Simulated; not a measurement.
# MoS2 (2H (MoS2) bulk type): Wannier functions and tight-binding models, part 3 of 4

Where do the localised orbitals of MoS2 (2H (MoS2) bulk type) sit, how far are they spread, and how do the settings change that? Plan: PBE, anion s p, 6×6×2; PBE, anion s p, 12×12×2; PBE, anion p, 6×6×2; PBE, metal d and anion p, 6×6×2; PBE, metal d and anion p, disentangled, 6×6×2; PBE, metal d, 6×6×2; r2SCAN, anion s p, 6×6×2; r2SCAN, anion p, 6×6×2 (level, trial orbitals, Wannier mesh).

Plane waves, PAW; no spin polarisation.

## (6) PBE, metal d and anion p, disentangled, 6×6×2

Input file input.yaml:

```yaml
crystal:
  lattice:
    - [3.1730199355, 0.0, 0.0]
    - [-1.5865099677, 2.7479158709, 0.0]
    - [0.0, 0.0, 12.4358960534]
  atoms:
    - { symbol: Mo, position: [0.3333333333, 0.6666666667, 0.25] }
    - { symbol: Mo, position: [0.6666666667, 0.3333333333, 0.75] }
    - { symbol: S, position: [0.6666666667, 0.3333333333, 0.375099531] }
    - { symbol: S, position: [0.6666666667, 0.3333333333, 0.124900469] }
    - { symbol: S, position: [0.3333333333, 0.6666666667, 0.875099531] }
    - { symbol: S, position: [0.3333333333, 0.6666666667, 0.624900469] }
kpoints:
  mp_grid: { grid: [9, 9, 2] }
  band_path:
    path:
      - [[0.0, 0.0, 0.0], [0.5, -2.233886039631e-17, 2.586128769775e-18], [0.3333333333333, 0.3333333333333, 1.724085846535e-18], [0.0, 0.0, 0.0], [1.189445851009e-35, -6.768443998235e-36, 0.5], [0.5, -2.238138769216e-17, 0.5], [0.3333333333333, 0.3333333333333, 0.5], [1.189445851009e-35, -6.768443998235e-36, 0.5]]
      - [[0.5, -2.238138769216e-17, 0.5], [0.5, -2.233886039631e-17, 2.586128769775e-18]]
      - [[0.3333333333333, 0.3333333333333, 0.5], [0.3333333333333, 0.3333333333333, 1.724085846535e-18]]
    npoints: 10
hamiltonian:
  xc: pbe
scf:
  occupations: { method: fixed }
  n_extra_bands: 22
output:
  forces: false
  stress: false
  eigenvalues: true
  wannier:
    kmesh: [6, 6, 2]
    projections: [{ species: Mo, l: d, shell: 4 }, { species: S, l: p, shell: 3 }]
    minimise: true
    write_hr: true
    conv_tol: 1.0e-08
    max_iter: 3000
    disentanglement: { window: [0.71, 20.71], frozen_window: [4.71, 12.71] }
```

The run is started by

```sh
$ dft run input.yaml --threads 4 --pin off --max-ram 5529MiB --backend cpu --events-out ev --progress --plain --runs-dir out
```

Output:

```text
Warning: RAYON_NUM_THREADS=4 ignored (pool sized by the plan → 4); use --threads N
scf.n_extra_bands = 22 over 26 filled bands (N_el = 52.0): the run solves 48 bands
Engine: dft, aarch64-unknown-linux-gnu
Pseudopotentials: kind: paw
Pseudopotential: Mo, paw, valence charge 14, recommended cutoff 420 eV (normal), Mo.paw
Pseudopotential: S, paw, valence charge 6, recommended cutoff 420 eV (normal), S.paw
Functional definition: PBE
  parameter kappa = 0.804
  parameter beta = 0.06672455060314922
  exchange = pbe_x(kappa = kappa, mu = beta*pi^2/3)
  correlation = pbe_c(beta = beta)
Crystal: 6 atoms, lattice volume = 108.431 Å³
Basis set: ecut = 420 eV, 2105 PW (Γ)
Bands: 48, of which v1, the nominal top of the filled ones, is band 26 counted from 1 (25 counted from 0)
Symmetry: 24 space group operations
Space group: P63/mmc (ITA 194), of the structure as read, at distance tolerance 4.8e-5 Å
k-points: 24 of 162
Non-local potential: Mo, projectors of the file, l = 0: 3, l = 1: 2, l = 2: 2, l = 3: 1
Non-local potential: S, projectors of the file, l = 0: 2, l = 1: 2, l = 2: 2
PAW form: soft (Blöchl's): semilocal exchange-correlation on the pseudo side does not see the compensation charge
PAW one-centre angular grid: Mo, 590 points (default); XC on 64 Gauss nodes
PAW one-centre angular grid: S, 110 points (default); XC on 64 Gauss nodes
Initial density: superposition of atomic densities (neutral atoms: chi_scale 0, normalization atom), corrected by the library's trained network
Initial wavefunctions: pseudopotential atomic-orbital guess
Functional: x = pbe(κ = 0.804, μ = 0.2195149727645171), c = pbe(β = 0.06672455060314922)
SCF iter   1: F=—  HF=-13525.545298 eV  |F-HF|=—  |Δ(HF+E_count)|=         —  Δρ=5.43e-3  dr2=7.18e-3  ethr=1.77e-3  ⟨swp⟩=5.0  Hψ=4083  notcnv=0  defer=459
preconditioner: auto → Resta (q_TF=auto, 2.414 Å⁻¹)  ε∞=3.8  [insulator: Δε(μ)=1.012 eV  Ē_g=12.766 eV  n_scr=26 (ndim 8)  ℏωp=21.4 eV  f_vac=0.022  ε∞_Penn≈3.8]
SCF iter   2: F=—  HF=-13525.554352 eV  |F-HF|=—  |Δ(HF+E_count)|=   9.05e-3  Δρ=3.07e-3  dr2=2.36e-3  ethr=1.38e-5  ⟨swp⟩=2.0  Hψ=1787  notcnv=0  defer=478
SCF iter   3: F=—  HF=-13525.559339 eV  |F-HF|=—  |Δ(HF+E_count)|=   4.99e-3  Δρ=9.74e-4  dr2=2.86e-3  ethr=4.53e-6  ⟨swp⟩=2.0  Hψ=1242  notcnv=0  defer=478
SCF iter   4: F=—  HF=-13525.558986 eV  |F-HF|=—  |Δ(HF+E_count)|=   3.53e-4  Δρ=1.37e-4  dr2=2.90e-5  ethr=4.53e-6  ⟨swp⟩=2.0  Hψ=934  notcnv=0  defer=478
SCF iter   5: F=—  HF=-13525.558998 eV  |F-HF|=—  |Δ(HF+E_count)|=   1.16e-5  Δρ=6.64e-5  dr2=4.40e-6  ethr=5.57e-8  ⟨swp⟩=2.1  Hψ=1110  notcnv=0  defer=337
SCF iter   6: F=—  HF=-13525.559002 eV  |F-HF|=—  |Δ(HF+E_count)|=   4.52e-6  Δρ=1.43e-5  dr2=7.48e-7  ethr=8.46e-9  ⟨swp⟩=2.0  Hψ=1170  notcnv=0  defer=337
SCF iter   7: F=-13525.559002 eV  HF=-13525.559002 eV  |F-HF|=2.73e-8  |Δ(HF+E_count)|=   5.09e-8  Δρ=3.72e-6  dr2=4.54e-8  ethr=1.92e-10  ⟨swp⟩=10.9  Hψ=6690  notcnv=0
SCF 1 converged in 7 iterations: F = -13525.559002 eV  dr2 = 4.54e-8
NSCF: frozen V_eff on 93 k-points
NSCF: frozen V_eff on 18 k-points
the Wannier pass solved 18 of the 72 points of its mesh, and has the states at the others by symmetry: states obtained by the crystal's operations at points that were solved too leave a residual of 3.05e-13 eV (read by the count's bands and the next), within 8.33e-6 eV
NSCF: frozen V_eff on 18 k-points
the Wannier pass solved 18 of the 72 points of its mesh, and has the states at the others by symmetry: states obtained by the crystal's operations at points that were solved too leave a residual of 6.50e-13 eV (read by the count's bands and the next), within 8.33e-6 eV
SCF converged after 7 iterations
Free energy (F): -13525.559002 eV
Harris-Foulkes:  -13525.559002 eV  (|F-HF|=2.73e-8)
Internal energy: -13525.559002 eV  (E = F + TS)
E sigma→0 (E₀):  -13525.559002 eV
Fermi energy:    10.705186 eV
--- Per-component energies (eV) ---
  E_band       = -322.588433
  E_kinetic    = 1312.577531
  E_local      = -4028.231427  (includes V_loc(G=0)·N_el)
  E_nonlocal   = 398.399590
  E_hartree    = 1555.887566
  E_xc         = -757.264429
  E_vxc        = -810.361370  (∫ρ·V_xc dr)
  E_paw        = -8803.102712  (= ΣΔE_a)
  E_vpaw       = -306.735038  (= ΣTr[D̂ρ^β])
  E_aug_tail   = 0.000075  (compensation charges beyond the density's cutoff)
  E_ewald      = -3203.825196
  E_smearing   = -0.000000  (= −TS)
  E_closure    = 0.000000  (closes the sum)
  Σ components = -13525.559002   (vs F -13525.559002, Δ=0.00e0)
--- Band table (eV; the first three rows and the last of 24) ---
  k-point 0: bands = ["-50.8103", "-50.8103", "-24.9566", "-24.9564", "-24.7408", "-24.7408", "-24.7408", "-24.7408", "-4.2366", "-4.0072", "-2.9833", "-2.6002", "3.8907", "4.8265", "7.3183", "7.3839", "7.3839", "7.3949", "7.3949", "8.4927", "8.4927", "8.5316", "8.5316", "9.4589", "9.6157", "10.7052", "12.8061", "12.8061", "12.8291", "12.8291", "13.0059", "13.0059", "13.1536", "13.1536", "16.2049", "16.3314", "18.8063", "19.1026", "19.2725", "20.5855", "20.5855", "20.6047", "20.9473", "20.9473", "22.3266", "22.4073", "22.4073", "23.0811"]
  k-point 1: bands = ["-50.8103", "-50.8103", "-24.9565", "-24.9565", "-24.7408", "-24.7408", "-24.7408", "-24.7408", "-4.1364", "-4.1364", "-2.7794", "-2.7794", "4.2916", "4.2916", "7.3894", "7.3894", "7.3894", "7.3894", "8.1820", "8.1820", "8.5121", "8.5121", "8.5121", "8.5121", "10.4350", "10.4350", "12.8119", "12.8119", "12.8119", "12.8119", "13.0851", "13.0851", "13.0851", "13.0851", "16.2752", "16.2752", "19.0272", "19.0272", "19.6945", "19.6945", "20.7554", "20.7554", "20.7554", "20.7554", "22.7117", "22.7117", "22.7117", "22.7117"]
  k-point 2: bands = ["-50.8058", "-50.8058", "-24.9475", "-24.9474", "-24.7870", "-24.7870", "-24.7513", "-24.7513", "-4.0524", "-3.8256", "-2.8988", "-2.5360", "4.0974", "5.0252", "6.9463", "6.9904", "7.0157", "7.5702", "7.5894", "7.8802", "8.2101", "8.2558", "8.6697", "9.6148", "9.6385", "10.3578", "12.6098", "12.6201", "12.7200", "12.7918", "12.8546", "12.9687", "13.0884", "13.1611", "17.0199", "17.1415", "19.1279", "19.4871", "19.9804", "20.2247", "20.5788", "20.6575", "21.1537", "21.3434", "21.5183", "22.0606", "22.0687", "22.4202"]
  k-point 23: bands = ["-50.7663", "-50.7663", "-25.0312", "-25.0312", "-24.9861", "-24.9861", "-24.8684", "-24.8684", "-1.9525", "-1.9525", "-1.8804", "-1.8804", "4.5657", "4.5657", "5.3778", "5.3778", "5.9287", "5.9287", "6.3074", "6.3074", "7.2620", "7.2620", "7.8648", "7.8648", "10.0038", "10.0038", "11.7177", "11.7177", "13.0607", "13.0607", "13.6005", "13.6005", "14.8874", "14.8874", "17.3230", "17.3230", "17.9716", "17.9716", "19.4779", "19.4779", "21.5843", "21.5843", "21.8407", "21.8407", "22.4555", "22.4555", "22.7336", "22.7336"]
Wannier search: line search 1 of at most 3000: gauge-dependent spread (as the search counts it) 1.8728941 Å², largest recent change 6.3e-1 Å² and fall left 3.4e-4 Å² against conv_tol 1.0e-8 Å², 0 stops escaped
WARN: <dir> 200 periodic images of 180 elements of H(R) lie 4.88e-4 to 1.95e-3 Å beyond their element's nearest image, near the 9.77e-4 Å window within which an element is shared among its images; whether they share it moves the interpolated H(k) by 5.6e-3 eV (Frobenius norm, root mean square over the Brillouin zone); at the model's own mesh points H(k) does not change
```

Wall time 24 s (4 threads of Arm Neoverse N1, shared host); peak memory 0.55 GiB.

wannier.win, as written (k points left out):

```
! dft wannier90 interface
! projections by site (counted from 0) and shell: 0 4D, 1 4D, 2 3P, 3 3P, 4 3P, 5 3P
! states of the run's bands (counted from 1): 1-43
num_bands = 43
num_wann  = 22
num_iter  = 2000
conv_tol = 1e-8
conv_window = 5
dis_win_min = 0.71
dis_win_max = 20.71
dis_froz_min = 4.71
dis_froz_max = 12.71
dis_num_iter = 10000
guiding_centres = true
write_hr = true

begin unit_cell_cart
Ang
  3.17301993552456  -2.8867490431835776e-11  0.0
  -1.58650996773728  2.747915870893164  0.0
  0.0  0.0  12.4358960534
end unit_cell_cart

begin atoms_frac
Mo  0.3333333333333333  0.6666666666666666  0.25
Mo  0.6666666666666666  0.3333333333333333  0.75
S  0.6666666666666666  0.3333333333333333  0.375099531
S  0.6666666666666666  0.3333333333333333  0.124900469
S  0.3333333333333333  0.6666666666666666  0.875099531
S  0.3333333333333333  0.6666666666666666  0.624900469
end atoms_frac

mp_grid = 6 6 2
```

The windows are typed on the program's own energy scale, on which the last band filled by count tops at 10.71 eV.

The head of wannier.spreads.toml:

```toml
omega_i_ang2 = 32.32878871513252
omega_d_ang2 = 0.035257840719331406
omega_od_ang2 = 1.824143340715439
omega_total_ang2 = 34.18818989656729
least_projectability = 0.5269533712222012
b_vectors_match_mmn = true
n_iter = 59
converged = true
rejected_fitted_steps = 1
dis_converged = true
dis_n_iter = 66
dis_n_moved = 0
dis_level_miss = 0.0022884820699598843
```

The functions (centres in Å, on-site energies from the top of the filled bands):

| n | x | y | z | spread (Å²) | on-site (eV) | nearest atoms | distance (Å) |
| --- | --- | --- | --- | --- | --- | --- | --- |
| 1 | -0.088 | 1.883 | 3.109 | 1.520 | -0.643 | Mo1 | 0.10 |
| 2 | -0.001 | 1.804 | 3.109 | 1.539 | 0.533 | Mo1 | 0.03 |
| 3 | 0.001 | 1.860 | 3.109 | 1.539 | 0.532 | Mo1 | 0.03 |
| 4 | 0.000 | 1.731 | 3.109 | 1.520 | -0.643 | Mo1 | 0.10 |
| 5 | 0.088 | 1.883 | 3.109 | 1.520 | -0.643 | Mo1 | 0.10 |
| 6 | 1.674 | 0.865 | 9.327 | 1.520 | -0.643 | Mo2 | 0.10 |
| 7 | 1.585 | 0.944 | 9.327 | 1.539 | 0.533 | Mo2 | 0.03 |
| 8 | 1.588 | 0.888 | 9.327 | 1.539 | 0.532 | Mo2 | 0.03 |
| 9 | 1.587 | 1.017 | 9.327 | 1.520 | -0.643 | Mo2 | 0.10 |
| 10 | 1.499 | 0.865 | 9.327 | 1.520 | -0.643 | Mo2 | 0.10 |
| 11 | 1.583 | 0.918 | 4.758 | 1.626 | -2.550 | S3 | 0.09 |
| 12 | 1.593 | 0.922 | 4.623 | 1.551 | -2.335 | S3 | 0.04 |
| 13 | 1.584 | 0.908 | 4.623 | 1.551 | -2.334 | S3 | 0.04 |
| 14 | 1.590 | 0.918 | 1.460 | 1.626 | -2.550 | S4 | 0.09 |
| 15 | 1.581 | 0.922 | 1.595 | 1.550 | -2.335 | S4 | 0.04 |
| 16 | 1.589 | 0.907 | 1.595 | 1.551 | -2.334 | S4 | 0.04 |
| 17 | 0.003 | 1.830 | 10.976 | 1.626 | -2.550 | S5 | 0.09 |
| 18 | -0.006 | 1.826 | 10.840 | 1.550 | -2.335 | S5 | 0.04 |
| 19 | 0.002 | 1.841 | 10.840 | 1.551 | -2.334 | S5 | 0.04 |
| 20 | -0.004 | 1.830 | 7.678 | 1.626 | -2.550 | S6 | 0.09 |
| 21 | 0.006 | 1.826 | 7.813 | 1.551 | -2.335 | S6 | 0.04 |
| 22 | -0.002 | 1.840 | 7.813 | 1.551 | -2.334 | S6 | 0.04 |

The largest hoppings ⟨m, 0|H|n, R⟩, one of each Hermitian pair (signs follow the phases of the functions):

| m | n | R | distance (Å) | t (eV) |
| --- | --- | --- | --- | --- |
| 19 | 8 | 0 1 0 | 2.35 | 1.491 |
| 3 | 16 | 0 1 0 | 2.35 | -1.487 |
| 3 | 13 | 0 1 0 | 2.35 | 1.478 |
| 22 | 8 | 0 1 0 | 2.35 | -1.473 |
| 7 | 21 | 0 0 0 | 2.36 | -1.233 |
| 12 | 2 | 1 0 0 | 2.36 | 1.218 |
| 2 | 15 | 0 0 0 | 2.36 | -1.189 |
| 7 | 18 | 1 0 0 | 2.36 | 1.175 |

Interpolated bands at the corners of the path, eV from the top of the filled bands (the lowest 14 left out):

| point | e15 | e16 | e17 | e18 | e19 | e20 | e21 | e22 |
| --- | --- | --- | --- | --- | --- | --- | --- | --- |
| Γ | 2.10 | 2.10 | 2.12 | 2.12 | 2.30 | 2.30 | 2.45 | 2.45 |
| M | 1.58 | 1.62 | 2.00 | 2.23 | 3.08 | 3.49 | 3.87 | 4.05 |
| K | 1.01 | 1.01 | 1.93 | 2.87 | 2.92 | 2.92 | 4.27 | 4.27 |
| Γ | 2.10 | 2.10 | 2.12 | 2.12 | 2.30 | 2.30 | 2.45 | 2.45 |
| A | 2.11 | 2.11 | 2.11 | 2.11 | 2.38 | 2.38 | 2.38 | 2.38 |
| L | 1.60 | 1.60 | 2.13 | 2.13 | 3.57 | 3.57 | 3.68 | 3.68 |
| H | 1.01 | 1.01 | 2.39 | 2.39 | 2.94 | 2.94 | 4.26 | 4.26 |
| A | 2.11 | 2.11 | 2.11 | 2.11 | 2.38 | 2.38 | 2.38 | 2.38 |
| L | 1.60 | 1.60 | 2.13 | 2.13 | 3.57 | 3.57 | 3.68 | 3.68 |
| M | 1.58 | 1.62 | 2.00 | 2.23 | 3.08 | 3.49 | 3.87 | 4.05 |
| H | 1.01 | 1.01 | 2.39 | 2.39 | 2.94 | 2.94 | 4.26 | 4.26 |
| K | 1.01 | 1.01 | 1.93 | 2.87 | 2.92 | 2.92 | 4.27 | 4.27 |

Along the path each interpolated band stays within 0.03, 0.02, 0.01, 0.01, 0.02, 0.01, 0.01, 0.01, 0.02, 0.01, 0.01, 0.01 and so on, 0.27 at most for the rest, eV of the nearest computed level, from the lowest band up; bands outside the frozen window needn't match, and between the mesh's points a coarse mesh lets the others stray too.

(Part 3 of 4 ends here.)
